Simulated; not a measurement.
# C4H7NOS: a torsion, relaxed point by point, part 2 of 3

Wanted for C4H7NOS: a torsion, relaxed point by point.

Gaussian bases. Earlier steps stand in the parts before.

## 9. Turn 100°, PBE0-D4/def2-TZVP

Input file input.yaml:

```yaml
crystal:
  periodic: [false, false, false]
  atoms:
    - { symbol: C, position_ang: [1.5095896, -1.51266125, 0.69683526] }
    - { symbol: C, position_ang: [0.70279374, -0.49405868, -0.02767607] }
    - { symbol: C, position_ang: [0.80527079, -0.16584527, -1.34730764] }
    - { symbol: S, position_ang: [-0.29304558, 1.07899761, -1.73780468] }
    - { symbol: C, position_ang: [-0.82838758, 1.09177074, -0.1169945] }
    - { symbol: "N", position_ang: [-0.23621856, 0.23424084, 0.65562357] }
    - { symbol: O, position_ang: [-0.62537921, -0.74925354, 3.35339579] }
    - { symbol: H, position_ang: [2.06387171, -2.14313978, 0.00193745] }
    - { symbol: H, position_ang: [0.86479881, -2.13841674, 1.31622296] }
    - { symbol: H, position_ang: [2.21978207, -1.02817869, 1.37193465] }
    - { symbol: H, position_ang: [1.46316711, -0.58986413, -2.08953285] }
    - { symbol: H, position_ang: [-1.60342764, 1.76836386, 0.21686091] }
    - { symbol: H, position_ang: [-0.54279273, -0.3144082, 2.48608792] }
    - { symbol: H, position_ang: [-1.50067794, -1.14039723, 3.35265418] }
basis:
  gaussian: { orbitals: def2-TZVP }
hamiltonian:
  xc: pbe0
  dispersion: d4
output:
  forces: true
```

Run with:

```bash
$ dft run input.yaml --threads 8 --pin off --max-ram 22528MiB --backend cpu --events-out ev --progress --plain --runs-dir out
```

Output (excerpt; [...] marks lines left out):

```text
Warning: RAYON_NUM_THREADS=8 ignored (pool sized by the plan → 8); use --threads N
[...]
Functional definition: PBE0
[...]
1605 factors; their error is unknown
[...]
mean field -18625.26441453 eV, -684.4658425762 hartree, gradient 2.6e-5 eV, S^2 0.000000; 0 other end points of the search recorded, 0 dependent functions left out
[...]
reference -18625.26444726 eV, -684.4658437791 hartree; 31, 31 occupied and 234, 234 virtual orbitals, 1605 factors
[...]
Atom 9 at     2.219782    -1.028179     1.371935 Å, force    -0.000313    -0.000547    -0.000785 eV/Å
Atom 10 at     1.463167    -0.589864    -2.089533 Å, force    -0.000305     0.000169     0.000473 eV/Å
Atom 11 at    -1.603428     1.768364     0.216861 Å, force    -0.000218     0.000079    -0.000142 eV/Å
Atom 12 at    -0.542793    -0.314408     2.486088 Å, force     0.000922     0.001904    -0.000499 eV/Å
Atom 13 at    -1.500678    -1.140397     3.352654 Å, force    -0.000597     0.001480     0.001929 eV/Å
Dipole moment:    -0.097033     0.018567    -0.729661 e Å
```

Wall time 2.7 s (8 threads of Arm Neoverse V2, shared host); peak memory 0.88 GiB.

## 10. Turn 0°, wB97M-V/def2-TZVPP

Input file input.yaml:

```yaml
crystal:
  periodic: [false, false, false]
  atoms:
    - { symbol: C, position_ang: [1.26564714, -1.72085765, 0.6038331] }
    - { symbol: C, position_ang: [0.57206144, -0.60262087, -0.09009087] }
    - { symbol: C, position_ang: [0.83705721, -0.13429091, -1.3428008] }
    - { symbol: S, position_ang: [-0.21202661, 1.15356522, -1.73007433] }
    - { symbol: C, position_ang: [-0.94463038, 0.99565671, -0.19636428] }
    - { symbol: "N", position_ang: [-0.44783414, 0.05543115, 0.54651426] }
    - { symbol: O, position_ang: [-0.51064075, -0.46502759, 3.3921622] }
    - { symbol: H, position_ang: [0.58752237, -2.56819099, 0.73554219] }
    - { symbol: H, position_ang: [1.58514306, -1.4091263, 1.60022004] }
    - { symbol: H, position_ang: [2.13259151, -2.05857108, 0.03649563] }
    - { symbol: H, position_ang: [1.58533187, -0.4801089, -2.03846879] }
    - { symbol: H, position_ang: [-1.75315476, 1.64373291, 0.11369845] }
    - { symbol: H, position_ang: [-0.59255859, -0.25137785, 2.4456405] }
    - { symbol: H, position_ang: [-1.16447323, -1.1482313, 3.54989322] }
basis:
  gaussian: { orbitals: def2-TZVPP }
hamiltonian:
  xc: { name: wB97M-V }
```

Run with:

```bash
$ dft run input.yaml --threads 8 --pin off --max-ram 22528MiB --backend cpu --events-out ev --progress --plain --runs-dir out
```

Output (excerpt; [...] marks lines left out):

```text
Warning: RAYON_NUM_THREADS=8 ignored (pool sized by the plan → 8); use --threads N
[...]
Functional definition: wB97M-V
[...]
  gx(w, u) = 1 - cx + cx01*u + cx10*w
  gss(w, u) = css00 + css04*u^4 + css10*w + css20*w^2 + css43*w^4*u^3
  gos(w, u) = cos00 + cos10*w + (cos20 + cos21*u)*w^2 + (cos60 + cos61*u)*w^6
[...]
      + integral(e_c_pw_mod_opposite_spin*gos(b97_w_opposite, b97_u_opposite)) + vv10(b, c)
1730 factors; their error is unknown
405 factors; integrals over basis functions are off by at most 8.6e-6 eV
[...]
mean field -18634.53945730 eV, -684.8066941114 hartree, gradient 8.9e-5 eV, S^2 0.000000; 0 other end points of the search recorded, 0 dependent functions left out
reference -18634.53950930 eV, -684.8066960221 hartree; 31, 31 occupied and 295, 295 virtual orbitals, 1730 factors
Total energy: -18634.53950930 eV, -684.8066960221 hartree
```

Run time: 6.2 s. Hardware: 8 threads of Arm Neoverse V2, shared host; peak memory 1.1 GiB.

## 11. Turn 20°, wB97M-V/def2-TZVPP

Input file input.yaml:

```yaml
crystal:
  periodic: [false, false, false]
  atoms:
    - { symbol: C, position_ang: [1.2874477, -1.6987987, 0.62176637] }
    - { symbol: C, position_ang: [0.59321883, -0.57961504, -0.07381473] }
    - { symbol: C, position_ang: [0.84052762, -0.13239983, -1.33865763] }
    - { symbol: S, position_ang: [-0.2210669, 1.1400422, -1.73788578] }
    - { symbol: C, position_ang: [-0.93772003, 1.00531825, -0.19541436] }
    - { symbol: "N", position_ang: [-0.42592117, 0.08207471, 0.5596012] }
    - { symbol: O, position_ang: [-0.51838873, -0.49481548, 3.38851485] }
    - { symbol: H, position_ang: [0.7481984, -2.63852809, 0.47093355] }
    - { symbol: H, position_ang: [1.33027151, -1.50741808, 1.69471479] }
    - { symbol: H, position_ang: [2.29926905, -1.83228086, 0.23784846] }
    - { symbol: H, position_ang: [1.58499039, -0.48394767, -2.0356542] }
    - { symbol: H, position_ang: [-1.74697858, 1.65382998, 0.11155513] }
    - { symbol: H, position_ang: [-0.59626122, -0.24661345, 2.44969816] }
    - { symbol: H, position_ang: [-1.19326231, -1.16184608, 3.52592202] }
basis:
  gaussian: { orbitals: def2-TZVPP }
hamiltonian:
  xc: { name: wB97M-V }
```

Run with:

```bash
$ dft run input.yaml --threads 8 --pin off --max-ram 22528MiB --backend cpu --events-out ev --progress --plain --runs-dir out
```

Output (excerpt; [...] marks lines left out):

```text
Warning: RAYON_NUM_THREADS=8 ignored (pool sized by the plan → 8); use --threads N
[...]
[... 1 set-up line as earlier in the session ...]
[...]
  gx(w, u) = 1 - cx + cx01*u + cx10*w
  gss(w, u) = css00 + css04*u^4 + css10*w + css20*w^2 + css43*w^4*u^3
  gos(w, u) = cos00 + cos10*w + (cos20 + cos21*u)*w^2 + (cos60 + cos61*u)*w^6
[...]
      + integral(e_c_pw_mod_opposite_spin*gos(b97_w_opposite, b97_u_opposite)) + vv10(b, c)
1730 factors; their error is unknown
405 factors; integrals over basis functions are off by at most 1.0e-5 eV
[...]
mean field -18634.53062661 eV, -684.8063695893 hartree, gradient 8.8e-5 eV, S^2 0.000000; 0 other end points of the search recorded, 0 dependent functions left out
reference -18634.53067847 eV, -684.8063714951 hartree; 31, 31 occupied and 295, 295 virtual orbitals, 1730 factors
Total energy: -18634.53067847 eV, -684.8063714951 hartree
```

Run time: 6.3 s. Hardware: 8 threads of Arm Neoverse V2, shared host; peak memory 1.1 GiB.

## 12. Turn 40°, wB97M-V/def2-TZVPP

Input file input.yaml:

```yaml
crystal:
  periodic: [false, false, false]
  atoms:
    - { symbol: C, position_ang: [1.36755933, -1.65111729, 0.63387417] }
    - { symbol: C, position_ang: [0.63449745, -0.55431657, -0.06240384] }
    - { symbol: C, position_ang: [0.83044859, -0.13821913, -1.34778613] }
    - { symbol: S, position_ang: [-0.24582674, 1.12373771, -1.73533257] }
    - { symbol: C, position_ang: [-0.90144127, 1.02840117, -0.16420665] }
    - { symbol: "N", position_ang: [-0.35922146, 0.12330947, 0.59287512] }
    - { symbol: O, position_ang: [-0.55844998, -0.5618653, 3.3901732] }
    - { symbol: H, position_ang: [1.05879333, -2.62904845, 0.25507307] }
    - { symbol: H, position_ang: [1.16252036, -1.61556086, 1.70383384] }
    - { symbol: H, position_ang: [2.44442112, -1.56519865, 0.47818358] }
    - { symbol: H, position_ang: [1.54618469, -0.50716725, -2.065743] }
    - { symbol: H, position_ang: [-1.69987607, 1.68285819, 0.1577968] }
    - { symbol: H, position_ang: [-0.58206253, -0.25523461, 2.46548602] }
    - { symbol: H, position_ang: [-1.29883368, -1.16581149, 3.47050038] }
basis:
  gaussian: { orbitals: def2-TZVPP }
hamiltonian:
  xc: { name: wB97M-V }
```

Run with:

```bash
$ dft run input.yaml --threads 8 --pin off --max-ram 22528MiB --backend cpu --events-out ev --progress --plain --runs-dir out
```

Output (excerpt; [...] marks lines left out):

```text
Warning: RAYON_NUM_THREADS=8 ignored (pool sized by the plan → 8); use --threads N
[...]
[... 1 set-up line as earlier in the session ...]
[...]
  gx(w, u) = 1 - cx + cx01*u + cx10*w
  gss(w, u) = css00 + css04*u^4 + css10*w + css20*w^2 + css43*w^4*u^3
  gos(w, u) = cos00 + cos10*w + (cos20 + cos21*u)*w^2 + (cos60 + cos61*u)*w^6
[...]
      + integral(e_c_pw_mod_opposite_spin*gos(b97_w_opposite, b97_u_opposite)) + vv10(b, c)
1730 factors; their error is unknown
405 factors; integrals over basis functions are off by at most 9.8e-6 eV
[...]
mean field -18634.51363181 eV, -684.8057450419 hartree, gradient 9.0e-5 eV, S^2 0.000000; 0 other end points of the search recorded, 0 dependent functions left out
reference -18634.51368373 eV, -684.8057469501 hartree; 31, 31 occupied and 295, 295 virtual orbitals, 1730 factors
Total energy: -18634.51368373 eV, -684.8057469501 hartree
```

Wall time 6.2 s (8 threads of Arm Neoverse V2, shared host); peak memory 1.1 GiB.

## 13. Turn 60°, wB97M-V/def2-TZVPP

Input file input.yaml:

```yaml
crystal:
  periodic: [false, false, false]
  atoms:
    - { symbol: C, position_ang: [1.45469458, -1.5820988, 0.66200431] }
    - { symbol: C, position_ang: [0.67043368, -0.52841469, -0.04578089] }
    - { symbol: C, position_ang: [0.81151887, -0.15460908, -1.35139446] }
    - { symbol: S, position_ang: [-0.27096579, 1.10431637, -1.73051061] }
    - { symbol: C, position_ang: [-0.8549053, 1.06584459, -0.12907108] }
    - { symbol: "N", position_ang: [-0.28632947, 0.17997526, 0.63156962] }
    - { symbol: O, position_ang: [-0.60211163, -0.65516044, 3.37829368] }
    - { symbol: H, position_ang: [1.4337163, -2.5262578, 0.11420131] }
    - { symbol: H, position_ang: [1.04205215, -1.74405541, 1.65783283] }
    - { symbol: H, position_ang: [2.4999219, -1.28385888, 0.77322059] }
    - { symbol: H, position_ang: [1.48971418, -0.55411478, -2.08920165] }
    - { symbol: H, position_ang: [-1.63648203, 1.73410294, 0.20569741] }
    - { symbol: H, position_ang: [-0.56346304, -0.2748741, 2.48191603] }
    - { symbol: H, position_ang: [-1.41366008, -1.16548283, 3.39654081] }
basis:
  gaussian: { orbitals: def2-TZVPP }
hamiltonian:
  xc: { name: wB97M-V }
```

Run with:

```bash
$ dft run input.yaml --threads 8 --pin off --max-ram 22528MiB --backend cpu --events-out ev --progress --plain --runs-dir out
```

Output (excerpt; [...] marks lines left out):

```text
Warning: RAYON_NUM_THREADS=8 ignored (pool sized by the plan → 8); use --threads N
[...]
[... 1 set-up line as earlier in the session ...]
[...]
  gx(w, u) = 1 - cx + cx01*u + cx10*w
  gss(w, u) = css00 + css04*u^4 + css10*w + css20*w^2 + css43*w^4*u^3
  gos(w, u) = cos00 + cos10*w + (cos20 + cos21*u)*w^2 + (cos60 + cos61*u)*w^6
[...]
      + integral(e_c_pw_mod_opposite_spin*gos(b97_w_opposite, b97_u_opposite)) + vv10(b, c)
1730 factors; their error is unknown
404 factors; integrals over basis functions are off by at most 1.1e-5 eV
[...]
mean field -18634.50980269 eV, -684.8056043245 hartree, gradient 3.8e-5 eV, S^2 0.000000; 0 other end points of the search recorded, 0 dependent functions left out
reference -18634.50985471 eV, -684.8056062363 hartree; 31, 31 occupied and 295, 295 virtual orbitals, 1730 factors
Total energy: -18634.50985471 eV, -684.8056062363 hartree
```

Wall time 6.3 s (8 threads of Arm Neoverse V2, shared host); peak memory 1.1 GiB.

## 14. Turn 80°, wB97M-V/def2-TZVPP

Input file input.yaml:

```yaml
crystal:
  periodic: [false, false, false]
  atoms:
    - { symbol: C, position_ang: [1.51445194, -1.51541531, 0.69818023] }
    - { symbol: C, position_ang: [0.6978623, -0.50117709, -0.02590348] }
    - { symbol: C, position_ang: [0.80115057, -0.16960269, -1.34554825] }
    - { symbol: S, position_ang: [-0.29085072, 1.08014114, -1.7327838] }
    - { symbol: C, position_ang: [-0.82633403, 1.09297182, -0.11306046] }
    - { symbol: "N", position_ang: [-0.2372968, 0.23074513, 0.65794918] }
    - { symbol: O, position_ang: [-0.6260282, -0.74706901, 3.35115705] }
    - { symbol: H, position_ang: [1.79073913, -2.34227452, 0.04312905] }
    - { symbol: H, position_ang: [0.9567279, -1.90474859, 1.55076029] }
    - { symbol: H, position_ang: [2.43153617, -1.06569071, 1.08834225] }
    - { symbol: H, position_ang: [1.45615059, -0.59501314, -2.08966128] }
    - { symbol: H, position_ang: [-1.59924467, 1.7712267, 0.2220733] }
    - { symbol: H, position_ang: [-0.54929525, -0.30464144, 2.48664096] }
    - { symbol: H, position_ang: [-1.49820033, -1.14531772, 3.34994132] }
basis:
  gaussian: { orbitals: def2-TZVPP }
hamiltonian:
  xc: { name: wB97M-V }
```

Run with:

```bash
$ dft run input.yaml --threads 8 --pin off --max-ram 22528MiB --backend cpu --events-out ev --progress --plain --runs-dir out
```

Output (excerpt; [...] marks lines left out):

```text
Warning: RAYON_NUM_THREADS=8 ignored (pool sized by the plan → 8); use --threads N
[...]
[... 1 set-up line as earlier in the session ...]
[...]
  gx(w, u) = 1 - cx + cx01*u + cx10*w
  gss(w, u) = css00 + css04*u^4 + css10*w + css20*w^2 + css43*w^4*u^3
  gos(w, u) = cos00 + cos10*w + (cos20 + cos21*u)*w^2 + (cos60 + cos61*u)*w^6
[...]
      + integral(e_c_pw_mod_opposite_spin*gos(b97_w_opposite, b97_u_opposite)) + vv10(b, c)
1730 factors; their error is unknown
404 factors; integrals over basis functions are off by at most 1.1e-5 eV
[...]
mean field -18634.52277558 eV, -684.8060810695 hartree, gradient 3.9e-5 eV, S^2 0.000000; 0 other end points of the search recorded, 0 dependent functions left out
reference -18634.52282754 eV, -684.8060829788 hartree; 31, 31 occupied and 295, 295 virtual orbitals, 1730 factors
Total energy: -18634.52282754 eV, -684.8060829788 hartree
```

It took 6.3 s on 8 threads of Arm Neoverse V2, shared host; peak memory 1.1 GiB.

(Part 2 of 3 ends here.)
